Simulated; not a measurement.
# MnCuO2: the cost of one run

Computed with an electronic-structure code (DFT PBEsol+U (U = 7 eV, J = 0.5 eV on Cu d, Mn d), plane waves, PAW, unless a step's input says otherwise).

A COD entry behind a cell of this session may itself be a prediction, so a difference from it is no test against experiment.

## Step 1: The structure to begin with

Symmetry: C2/m, No. 12, monoclinic system. The conventional cell has a = 5.530 Å, b = 2.884 Å, c = 5.898 Å, α = 90.00°, β = 104.60°, γ = 90.00°. Mn (site symmetry 2/m) is surrounded by 6 O at 1.79 to 2.24 Å. Cu (site symmetry 2/m) is surrounded by 2 O at 2.04 Å. O (site symmetry m) has 3 Mn at 1.79 to 2.24 Å and 1 Cu at 2.04 Å as nearest neighbours.

Coordinates:

```
Mn Cu O
1.0
     2.76500   -1.44200    0.00000
     2.76500    1.44200    0.00000
    -2.97342    0.00000   11.41510
Mn Cu O
2 2 4
Direct
  0.00000 0.00000 0.00000
  0.00000 0.00000 0.50000
  0.50000 0.50000 0.25000
  0.50000 0.50000 0.75000
  0.41600 0.41600 0.07150
  0.58400 0.58400 0.42850
  0.41600 0.41600 0.57150
  0.58400 0.58400 0.92850
```

An earlier series on this cell reached its lowest free state from «antiferromagnetic start, free», perhaps among other starts.

## Step 2: Total moment locked, 13.20 μB per cell

The input, input.yaml:

```yaml
crystal:
  lattice:
    - [2.76500025, -1.44200013, 0.0]
    - [2.76500025, 1.44200013, 0.0]
    - [-2.97342026, 0.0, 11.41510104]
  atoms:
    - { symbol: Mn, position: [0.0, 0.0, 0.0], spin: 5.5 }
    - { symbol: Cu, position: [0.5, 0.5, 0.25], spin: 1.1 }
    - { symbol: O, position: [0.416, 0.416, 0.0715] }
    - { symbol: O, position: [0.584, 0.584, 0.4285] }
    - { symbol: Mn, position: [0.0, 0.0, 0.5], spin: 5.5 }
    - { symbol: Cu, position: [0.5, 0.5, 0.75], spin: 1.1 }
    - { symbol: O, position: [0.416, 0.416, 0.5715] }
    - { symbol: O, position: [0.584, 0.584, 0.9285] }
basis:
  ecutwfc: 420
  ecutrho_ratio: 4
kpoints:
  mp_grid: { grid: [7, 7, 2] }
hamiltonian:
  xc: pbesol
  hubbard:
    sites:
      - { site: 0, l: d, u: 7.0, j: 0.5, starting_ns: [{ spin: up, occupation_matrix: s0up }, { spin: down, occupation_matrix: s0down }] }
      - { site: 1, l: d, u: 7.0, j: 0.5, starting_ns: [{ spin: up, occupation_matrix: s1up }, { spin: down, occupation_matrix: s1down }] }
      - { site: 4, l: d, u: 7.0, j: 0.5, starting_ns: [{ spin: up, occupation_matrix: s4up }, { spin: down, occupation_matrix: s4down }] }
      - { site: 5, l: d, u: 7.0, j: 0.5, starting_ns: [{ spin: up, occupation_matrix: s5up }, { spin: down, occupation_matrix: s5down }] }
    occupation_matrices:
      s0up:
        matrix:
          - [0.97, 0.0, 0.0, 0.0, 0.0]
          - [0.0, 0.97, 0.0, 0.0, 0.0]
          - [0.0, 0.0, 0.97, 0.0, 0.0]
          - [0.0, 0.0, 0.0, 0.97, 0.0]
          - [0.0, 0.0, 0.0, 0.0, 0.97]
      s0down:
        matrix:
          - [0.02, 0.0, 0.0, 0.0, 0.0]
          - [0.0, 0.02, 0.0, 0.0, 0.0]
          - [0.0, 0.0, 0.02, 0.0, 0.0]
          - [0.0, 0.0, 0.0, 0.02, 0.0]
          - [0.0, 0.0, 0.0, 0.0, 0.02]
      s1up:
        matrix:
          - [0.97, 0.0, 0.0, 0.0, 0.0]
          - [0.0, 0.97, 0.0, 0.0, 0.0]
          - [0.0, 0.0, 0.97, 0.0, 0.0]
          - [0.0, 0.0, 0.0, 0.97, 0.0]
          - [0.0, 0.0, 0.0, 0.0, 0.97]
      s1down:
        matrix:
          - [0.02125, -0.03039, 0.0, -0.01614, 0.0]
          - [-0.03039, 0.96903, 0.0, -0.00052, 0.0]
          - [0.0, 0.0, 0.97, 0.0, 0.0]
          - [-0.01614, -0.00052, 0.0, 0.96973, 0.0]
          - [0.0, 0.0, 0.0, 0.0, 0.97]
      s4up:
        matrix:
          - [0.97, 0.0, 0.0, 0.0, 0.0]
          - [0.0, 0.97, 0.0, 0.0, 0.0]
          - [0.0, 0.0, 0.97, 0.0, 0.0]
          - [0.0, 0.0, 0.0, 0.97, 0.0]
          - [0.0, 0.0, 0.0, 0.0, 0.97]
      s4down:
        matrix:
          - [0.02, 0.0, 0.0, 0.0, 0.0]
          - [0.0, 0.02, 0.0, 0.0, 0.0]
          - [0.0, 0.0, 0.02, 0.0, 0.0]
          - [0.0, 0.0, 0.0, 0.02, 0.0]
          - [0.0, 0.0, 0.0, 0.0, 0.02]
      s5up:
        matrix:
          - [0.97, 0.0, 0.0, 0.0, 0.0]
          - [0.0, 0.97, 0.0, 0.0, 0.0]
          - [0.0, 0.0, 0.97, 0.0, 0.0]
          - [0.0, 0.0, 0.0, 0.97, 0.0]
          - [0.0, 0.0, 0.0, 0.0, 0.97]
      s5down:
        matrix:
          - [0.02125, -0.03039, 0.0, -0.01614, 0.0]
          - [-0.03039, 0.96903, 0.0, -0.00052, 0.0]
          - [0.0, 0.0, 0.97, 0.0, 0.0]
          - [-0.01614, -0.00052, 0.0, 0.96973, 0.0]
          - [0.0, 0.0, 0.0, 0.0, 0.97]
    ns_hold: { iters: 8 }
scf:
  occupations: { method: gaussian, width: 0.05 }
  lower_state_search: "off"
  max_iter: 150
output:
  forces: true
  stress: true
  eigenvalues: true
  populations: true
  hubbard:
    sites:
      - { site: 0, l: d }
      - { site: 1, l: d }
      - { site: 4, l: d }
      - { site: 5, l: d }
magnetization:
  spin_polarized: true
  initial_magnetization: 13.2
  spin_locking: { lock_magnetization: hard }
```

The typed matrices put 0.97 on the chosen orbitals and 0.02 on the others, and are held for 8 cycles. The lock stays on to the end, so the result is a constrained state.

Launch:

```
> dft run input.yaml --threads 4 --pin off --max-ram 6144MiB --backend cpu --events-out ev --progress --plain --runs-dir out
```

Q: Estimate wall time and peak memory on 4 threads of Arm Neoverse V1, shared host.

About 22 s, with a peak of 0.72 GiB.
